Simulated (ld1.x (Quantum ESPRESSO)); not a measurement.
**A TM potential for I, from input to tests**

Task: generate the file, and judge it by its errors in other configurations, its logarithmic derivatives, its ghosts and its cutoff.

Program: ld1.x (Quantum ESPRESSO) 7.5. Reference atom: PBE, scalar-relativistic, spherical and spin-unpolarised. All values are calculated.

### 1 Settings

The settings as typed:

```
element                 : iodine (I, Z = 53)
type                    : norm-conserving Troullier–Martins (Kleinman–Bylander form)
frozen core             : [Kr]
valence charge          : 17
reference configuration : 4d10 5s2 5p5
partial waves           : 5s (bound): rc 1.55 bohr; 4d (bound): rc 1.45 bohr; 5p (bound): rc 1.60 bohr
local potential         : the p channel
core correction         : not asked for
```

### 2 The generation run

Contents of I.in:

```
 &input
   title='I', zed=53., rel=1, dft='PBE', iswitch=3,
   config='[Kr] 4d10 5s2 5p5',
   nld=3, rlderiv=1.75, eminld=-6.0, emaxld=5.0, deld=0.02
 /
 &inputp
   pseudotype=2, tm=.true., lloc=1,
   nlcc=.false.,
   file_pseudopw='I.UPF', file_wfcaegen='ae.wfc', file_wfcncgen='nc.wfc', file_beta='beta', file_chi='chi'
 /
3
5S  1  0   2.00   0.00  1.55  1.55  0.0
4D  3  2  10.00   0.00  1.45  1.45  0.0
5P  2  1   5.00   0.00  1.60  1.60  0.0
 &test
   configts(1)='4d10 5s2 5p5'
 /
```

Launch:

```
$ ld1.x < I.in > I.out
```

What the program wrote to I.out (without the banner and most projector matrices):

```text
     Program LD1 v.7.5
     --------------------------- All-electron run ----------------------------

     I
     scalar relativistic calculation

     atomic number is 53.00
     dft =PBE   lsd =0 sic =0 latt =0  beta=0.20 tr2=1.0E-14
     Exchange-correlation= PBE
                           (   1   4   3   4   0   0   0)
     mesh =1247 r(mesh) =  99.95380 a.u. xmin = -7.00 dx = 0.01250
     1 Ry =  13.60569312 eV, c = 137.03599908

     n l     nl                  e(Ry)          e(Ha)          e(eV)
     1 0     1S 1( 2.00)     -2424.3583     -1212.1792    -32985.0753
     2 0     2S 1( 2.00)      -374.5694      -187.2847     -5096.2757
     2 1     2P 1( 6.00)      -336.1798      -168.0899     -4573.9590
     3 0     3S 1( 2.00)       -75.5998       -37.7999     -1028.5883
     3 1     3P 1( 6.00)       -63.1611       -31.5805      -859.3504
     4 0     4S 1( 2.00)       -13.2735        -6.6367      -180.5947
     4 1     4P 1( 6.00)        -9.3762        -4.6881      -127.5694
     3 2     3D 1(10.00)       -44.5378       -22.2689      -605.9680
     4 2     4D 1(10.00)        -3.6954        -1.8477       -50.2791
     5 0     5S 1( 2.00)        -1.2794        -0.6397       -17.4072
     5 1     5P 1( 5.00)        -0.5208        -0.2604        -7.0858

     final scf error:  6.9E-15 reached in  24 iterations

     Etot =  -14232.800439 Ry,   -7116.400219 Ha, -193647.115053 eV

     Ekin =   14939.887313 Ry,    7469.943657 Ha,  203267.522078 eV
     Encl =  -34438.631382 Ry,  -17219.315691 Ha, -468561.450163 eV
     Eh   =    5627.968328 Ry,    2813.984164 Ha,   76572.409982 eV
     Exc  =    -362.024698 Ry,    -181.012349 Ha,   -4925.596949 eV

     normalization and overlap integrals

     s(1S/1S) =  1.000000  <r> =   0.0272  <r2> =    0.0010  r(max) =   0.0175
     s(2S/2S) =  1.000000  <r> =   0.1172  <r2> =    0.0162  r(max) =   0.0995
     s(2P/2P) =  1.000000  <r> =   0.1025  <r2> =    0.0128  r(max) =   0.0794
     s(3S/3S) =  1.000000  <r> =   0.3141  <r2> =    0.1127  r(max) =   0.2843
     s(3P/3P) =  1.000000  <r> =   0.3121  <r2> =    0.1130  r(max) =   0.2807
     s(4S/4S) =  1.000000  <r> =   0.7400  <r2> =    0.6185  r(max) =   0.6820
     s(4P/4P) =  1.000000  <r> =   0.7920  <r2> =    0.7147  r(max) =   0.7169
     s(3D/3D) =  1.000000  <r> =   0.2886  <r2> =    0.0986  r(max) =   0.2327
     s(4D/4D) =  1.000000  <r> =   0.9213  <r2> =    0.9944  r(max) =   0.7825
     s(5S/5S) =  1.000000  <r> =   1.9657  <r2> =    4.3827  r(max) =   1.6984
     s(5P/5P) =  1.000000  <r> =   2.4752  <r2> =    7.0926  r(max) =   2.0233

     ------------------------ End of All-electron run ------------------------

     --------------------- Generating NC pseudopotential ---------------------

      Generating local pot.: lloc=1, matching radius rcloc =   1.6000

      Wfc   5S  rcut= 1.537  Using Troullier-Martins method

      Wfc   4D  rcut= 1.462  Using Troullier-Martins method

     ------------------- End of pseudopotential generation -------------------

     [... the all-electron block is printed once more ...]


     Computing logarithmic derivative in   1.75238
     Computing logarithmic derivative in   1.75238
     Computing the partial wave expansion
     R is outside the sphere for l=    0 j= 0.00
       no projector for channel:   1
     R is outside the sphere for l=    2 j= 0.00

     ---------------------- Testing the pseudopotential ----------------------

     I
     scalar relativistic calculation

     atomic number is 53.00   valence charge is 17.00
     dft =PBE   lsd =0 sic =0 latt =0  beta=0.20 tr2=1.0E-14
     mesh =1247 r(mesh) =  99.95380 xmin = -7.00 dx = 0.01250

     n l     nl             e AE (Ry)        e PS (Ry)    De AE-PS (Ry)
     3 2     4D   1(10.00)       -3.69545       -3.69546        0.00001
     1 0     5S   1( 2.00)       -1.27940       -1.27941        0.00000
     2 1     5P   1( 5.00)       -0.52079       -0.52079       -0.00001

     eps = 9.8E-15  iter = 33

     Etot =  -14232.800439 Ry,   -7116.400219 Ha, -193647.115053 eV
     Etotps =  -218.791783 Ry,    -109.395891 Ha,   -2976.813853 eV

     Ekin =     140.567077 Ry,      70.283539 Ha,    1912.512517 eV
     Encl =    -381.949175 Ry,    -190.974587 Ha,   -5196.683257 eV
     Ehrt =     183.240244 Ry,      91.620122 Ha,    2493.110524 eV
     Ecxc =     -21.839083 Ry,     -10.919541 Ha,    -297.135857 eV
     Epseu=    -138.810847 Ry,     -69.405423 Ha,   -1888.617780 eV

     ---------------------- End of pseudopotential test ----------------------
```

Wall time 1.7 s (1 thread of Neoverse-V1, shared host). This counts the later configuration tests of the new file too.

All-electron and pseudo partial waves u(r) = r·R(r), from the program's wave files:

```csv
r (bohr),4d AE,4d PS,5s AE,5s PS
0.080,-0.2713,0.0059,-0.1870,0.0225
0.160,-0.6031,0.0454,0.1196,0.0452
0.240,-0.5268,0.1411,0.2767,0.0684
0.320,-0.1759,0.2980,0.1213,0.0925
0.400,0.2445,0.5006,-0.1324,0.1178
0.480,0.6130,0.7185,-0.3297,0.1446
0.560,0.8834,0.9160,-0.4171,0.1735
0.640,1.0510,1.0639,-0.3995,0.2054
0.720,1.1307,1.1471,-0.3047,0.2412
0.800,1.1437,1.1666,-0.1643,0.2819
0.880,1.1106,1.1341,-0.0043,0.3288
0.960,1.0481,1.0668,0.1567,0.3828
1.040,0.9691,0.9806,0.3067,0.4439
1.120,0.8823,0.8879,0.4391,0.5112
1.200,0.7942,0.7961,0.5508,0.5819
1.280,0.7085,0.7089,0.6412,0.6511
1.360,0.6277,0.6277,0.7113,0.7131
1.440,0.5531,0.5531,0.7627,0.7628
1.520,0.4853,0.4853,0.7977,0.7977
1.600,0.4244,0.4244,0.8183,0.8183
1.680,0.3700,0.3700,0.8268,0.8268
1.760,0.3219,0.3219,0.8250,0.8250
1.840,0.2794,0.2794,0.8149,0.8149
1.920,0.2421,0.2421,0.7981,0.7981
2.000,0.2095,0.2095,0.7759,0.7759
2.080,0.1811,0.1811,0.7496,0.7496
```

### 3 Configuration tests

Contents of I.test.in:

```
 &input
   title='I', zed=53., rel=1, dft='PBE', iswitch=2,
   config='[Kr] 4d10 5s2 5p5'
 /
 &test
   file_pseudo='I.UPF', nconf=8,
   configts(1)='4d10 5s2 5p5',
   configts(2)='4d10 5s2 5p4',
   configts(3)='4d10 5s2 5p3',
   configts(4)='4d10 5s2 5p2',
   configts(5)='4d10 5s1 5p5',
   configts(6)='4d10 5s2 5p4.5',
   configts(7)='4d9 5s2 5p5',
   configts(8)='4d10 5s1 5p6'
 /
```

Launch:

```
$ ld1.x < I.test.in > I.test.out
```

I.test.out, the pseudopotential blocks:

```text
     ---------------------- Testing the pseudopotential ----------------------

     I
     scalar relativistic calculation

     atomic number is 53.00   valence charge is 17.00
     dft =PBE   lsd =0 sic =0 latt =0  beta=0.20 tr2=1.0E-14
     mesh =1247 r(mesh) =  99.95380 xmin = -7.00 dx = 0.01250

     n l     nl             e AE (Ry)        e PS (Ry)    De AE-PS (Ry)
     3 2     4D   1(10.00)       -3.69545       -3.69546        0.00001
     1 0     5S   1( 2.00)       -1.27940       -1.27941        0.00000
     2 1     5P   1( 5.00)       -0.52079       -0.52079       -0.00001

     eps = 9.9E-15  iter = 33

     Etot =  -14232.800439 Ry,   -7116.400219 Ha, -193647.115053 eV
     Etotps =  -218.791783 Ry,    -109.395891 Ha,   -2976.813853 eV

     Ekin =     140.567077 Ry,      70.283539 Ha,    1912.512517 eV
     Encl =    -381.949175 Ry,    -190.974587 Ha,   -5196.683257 eV
     Ehrt =     183.240244 Ry,      91.620122 Ha,    2493.110524 eV
     Ecxc =     -21.839083 Ry,     -10.919541 Ha,    -297.135857 eV
     Epseu=    -138.810847 Ry,     -69.405423 Ha,   -1888.617780 eV

     ---------------------- End of pseudopotential test ----------------------

     ---------------------- Testing the pseudopotential ----------------------

     I
     [...]
     n l     nl             e AE (Ry)        e PS (Ry)    De AE-PS (Ry)
     3 2     4D   1(10.00)       -4.39627       -4.39166       -0.00461
     1 0     5S   1( 2.00)       -1.92933       -1.92839       -0.00094
     2 1     5P   1( 4.00)       -1.12812       -1.12759       -0.00053

     eps = 5.5E-15  iter = 31

     Etot =  -14231.982320 Ry,   -7115.991160 Ha, -193635.983973 eV
     Etotps =  -217.973683 Ry,    -108.986842 Ha,   -2965.683040 eV
     dEtot_ae =       0.818119 Ry
     dEtot_ps =       0.818100 Ry,   Delta E=       0.000020 Ry

     [...]
     ---------------------- End of pseudopotential test ----------------------

     ---------------------- Testing the pseudopotential ----------------------

     I
     [...]
     n l     nl             e AE (Ry)        e PS (Ry)    De AE-PS (Ry)
     3 2     4D   1(10.00)       -5.18798       -5.17784       -0.01014  !
     1 0     5S   1( 2.00)       -2.64620       -2.64392       -0.00227
     2 1     5P   1( 3.00)       -1.79929       -1.79814       -0.00116

     eps = 8.6E-15  iter = 27

     Etot =  -14230.523651 Ry,   -7115.261826 Ha, -193616.137782 eV
     Etotps =  -216.515472 Ry,    -108.257736 Ha,   -2945.843070 eV
     dEtot_ae =       2.276787 Ry
     dEtot_ps =       2.276311 Ry,   Delta E=       0.000477 Ry

     [...]
     ---------------------- End of pseudopotential test ----------------------

     ---------------------- Testing the pseudopotential ----------------------

     I
     [...]
     n l     nl             e AE (Ry)        e PS (Ry)    De AE-PS (Ry)
     3 2     4D   1(10.00)       -6.05451       -6.03955       -0.01496  !
     1 0     5S   1( 2.00)       -3.41498       -3.41131       -0.00368
     2 1     5P   1( 2.00)       -2.52054       -2.51919       -0.00135

     eps = 2.3E-15  iter = 22

     Etot =  -14228.368071 Ry,   -7114.184035 Ha, -193586.809613 eV
     Etotps =  -214.360615 Ry,    -107.180308 Ha,   -2916.524746 eV
     dEtot_ae =       4.432368 Ry
     dEtot_ps =       4.431168 Ry,   Delta E=       0.001200 Ry

     [...]
     ---------------------- End of pseudopotential test ----------------------

     ---------------------- Testing the pseudopotential ----------------------

     I
     [...]
     n l     nl             e AE (Ry)        e PS (Ry)    De AE-PS (Ry)
     3 2     4D   1(10.00)       -4.49403       -4.48781       -0.00622  !
     1 0     5S   1( 1.00)       -1.98438       -1.98222       -0.00216
     2 1     5P   1( 5.00)       -1.17158       -1.17037       -0.00121

     eps = 3.9E-15  iter = 22

     Etot =  -14231.175313 Ry,   -7115.587657 Ha, -193625.004094 eV
     Etotps =  -217.167289 Ry,    -108.583644 Ha,   -2954.711486 eV
     dEtot_ae =       1.625126 Ry
     dEtot_ps =       1.624494 Ry,   Delta E=       0.000632 Ry

     [...]
     ---------------------- End of pseudopotential test ----------------------

     ---------------------- Testing the pseudopotential ----------------------

     I
     [...]
     n l     nl             e AE (Ry)        e PS (Ry)    De AE-PS (Ry)
     3 2     4D   1(10.00)       -4.03310       -4.03099       -0.00211
     1 0     5S   1( 2.00)       -1.59469       -1.59428       -0.00041
     2 1     5P   1( 4.50)       -0.81530       -0.81506       -0.00024

     eps = 9.1E-15  iter = 32

     Etot =  -14232.467336 Ry,   -7116.233668 Ha, -193642.582957 eV
     Etotps =  -218.458645 Ry,    -109.229323 Ha,   -2972.281284 eV
     dEtot_ae =       0.333103 Ry
     dEtot_ps =       0.333138 Ry,   Delta E=      -0.000035 Ry

     [...]
     ---------------------- End of pseudopotential test ----------------------

     ---------------------- Testing the pseudopotential ----------------------

     I
     [...]
     n l     nl             e AE (Ry)        e PS (Ry)    De AE-PS (Ry)
     3 2     4D   1( 9.00)       -4.89422       -4.92549        0.03127  !
     1 0     5S   1( 2.00)       -2.08844       -2.07763       -0.01081  !
     2 1     5P   1( 5.00)       -1.23376       -1.22785       -0.00591  !

     eps = 6.2E-15  iter = 23

     Etot =  -14228.519390 Ry,   -7114.259695 Ha, -193588.868420 eV
     Etotps =  -214.490832 Ry,    -107.245416 Ha,   -2918.296436 eV
     dEtot_ae =       4.281049 Ry
     dEtot_ps =       4.300951 Ry,   Delta E=      -0.019902 Ry

     [...]
     ---------------------- End of pseudopotential test ----------------------

     ---------------------- Testing the pseudopotential ----------------------

     I
     [...]
     n l     nl             e AE (Ry)        e PS (Ry)    De AE-PS (Ry)
     3 2     4D   1(10.00)       -3.79157       -3.79106       -0.00051
     1 0     5S   1( 1.00)       -1.33222       -1.33149       -0.00073
     2 1     5P   1( 6.00)       -0.55997       -0.55956       -0.00041

     eps = 6.7E-15  iter = 27

     Etot =  -14232.034993 Ry,   -7116.017496 Ha, -193636.700626 eV
     Etotps =  -218.026413 Ry,    -109.013206 Ha,   -2966.400463 eV
     dEtot_ae =       0.765446 Ry
     dEtot_ps =       0.765370 Ry,   Delta E=       0.000076 Ry

     [...]
     ---------------------- End of pseudopotential test ----------------------
```

Energies count from the reference configuration 4d10 5s2 5p5; the error is all-electron less pseudo.

| valence configuration | charge | ΔE all-electron (eV) | error AE − PS (meV) |
| --- | --- | --- | --- |
| 4d10 5s2 5p4 | +1 | 11.131 | +0.3 |
| 4d10 5s2 5p3 | +2 | 30.977 | +6.5 |
| 4d10 5s2 5p2 | +3 | 60.305 | +16 |
| 4d10 5s1 5p5 | +1 | 22.111 | +8.6 |
| 4d10 5s2 5p4.5 | +0.5 | 4.532 | -0.5 |
| 4d9 5s2 5p5 | +1 | 58.247 | -271 |
| 4d10 5s1 5p6 | 0 | 10.414 | +1.0 |

### 4 Logarithmic derivatives

Taken from the files of the generation run. The phase is arctan(r·u′/u) with u = r·R, unwrapped, with energies in Ry. A pole is an energy at which the radial function vanishes at the test radius. The pseudo phase is shifted by a multiple of π to meet the all-electron one at the reference energy. Levels narrower than the energy grid can be missing from the poles. The last column is the largest difference on the grid between −1 and +1 Ry.

| channel | radius (bohr) | reference (Ry) | poles AE | poles PS | window around the reference with phases within 0.05 rad (Ry) | largest difference near zero (rad) |
| --- | --- | --- | --- | --- | --- | --- |
| s | 1.75 | -1.28 | 4.62 | none | the whole range | 0.010 |
| p | 1.75 | -0.52 | none | 4.16 | below 0.6 | 0.058 |
| d | 1.75 | -3.70 | -3.25 | -3.23 | -4.0 to -0.9 | 0.121 |

Phases (rad) along the scan:

```csv
E (Ry),d AE,d PS,p AE,p PS
-6.00,1.275,1.290,1.322,1.299
-5.48,1.234,1.253,1.304,1.284
-4.96,1.158,1.183,1.285,1.266
-4.44,0.935,0.977,1.262,1.244
-3.92,-0.645,-0.620,1.235,1.219
-3.40,-1.511,-1.506,1.202,1.187
-2.88,-1.662,-1.647,1.159,1.146
-2.36,-1.730,-1.707,1.104,1.093
-1.84,-1.775,-1.744,1.028,1.019
-1.32,-1.813,-1.773,0.917,0.912
-0.80,-1.850,-1.798,0.747,0.746
-0.28,-1.890,-1.822,0.474,0.473
0.24,-1.937,-1.847,0.056,0.036
0.76,-1.995,-1.874,-0.425,-0.483
1.28,-2.073,-1.904,-0.800,-0.883
1.80,-2.183,-1.939,-1.038,-1.129
2.32,-2.350,-1.981,-1.187,-1.284
2.84,-2.616,-2.032,-1.286,-1.391
3.36,-3.027,-2.097,-1.356,-1.471
3.88,-3.513,-2.183,-1.407,-1.538
4.40,-3.899,-2.299,-1.448,-1.599
4.92,-4.145,-2.462,-1.481,-1.664
```

### 5 Cutoff and ghost test in a Bessel basis

A separate test, outside the generator: the pseudo-atom's Hamiltonian at the reference potential is diagonalised in spherical Bessel functions j_l(qr) that vanish at 20 bohr, with q² up to the cutoff.

All-electron valence levels (Ry): 5s -1.2794, 4d -3.6955, 5p -0.5208. The lowest levels of each channel (Ry) by cutoff; the last column sums, over occupied levels, occupation times the distance from the level at 400 Ry. A positive value at high cutoff is not a bound level.

```csv
cutoff (Ry),s #1,s #2,d #1,p #1,f #1,Σ f·Δε (mRy)
8,-3.3811,-1.1757,0.0341,-0.4815,0.1154,37699.4
21,-12.0233,-1.2589,-0.2939,-0.4939,0.1154,34190.8
45,-12.4827,-1.2766,-2.9744,-0.5196,0.1154,7222.2
70,-12.5347,-1.2790,-3.6482,-0.5203,0.1154,476.1
100,-12.5604,-1.2792,-3.6947,-0.5206,0.1154,9.3
120,-12.5716,-1.2793,-3.6951,-0.5207,0.1154,4.3
180,-12.5832,-1.2794,-3.6954,-0.5208,0.1154,0.5
230,-12.5845,-1.2794,-3.6955,-0.5208,0.1154,0.0
400,-12.5855,-1.2794,-3.6955,-0.5208,0.1154,0.0
```

The sum stays within 10 mRy from 100 Ry and within 1 mRy from 180 Ry. The sum leaves out empty levels, which can need more. Ghost test: ghost state, bound below the all-electron valence or empty levels of the same l: s at -171.2 eV.

### 6 Results

```
                                                quantity                      value
               cutoffs for 10 and 1 mRy, occupied levels          100 Ry and 180 Ry
                                            bound ghosts            s at -171.23 eV
                            largest test error (AE − PS)  -271 meV, for 4d9 5s2 5p5
largest phase difference near zero energy, channels read                  0.121 rad
```

A bound ghost (s) makes it unfit for use: electrons can fall into a state that the atom doesn't have. Close by lies the frozen 4s level (-180.6 eV). By total energies transferability is poor: the largest error is 271 meV on 58.2 eV, for 4d9 5s2 5p5. That test lies far up in energy; among those under 40 eV, nearer to bonding, the largest error is 8.6 meV. The potential is hard: the looser tolerance needs 100 Ry. The slowest occupied level is 4d: taken alone it needs 100 Ry to come within 1 mRy, against 70 Ry for 5s. Near zero energy the largest phase difference among the channels read is 0.12 rad, in the d channel. These are tests on the free atom; a crystal test is still owed.
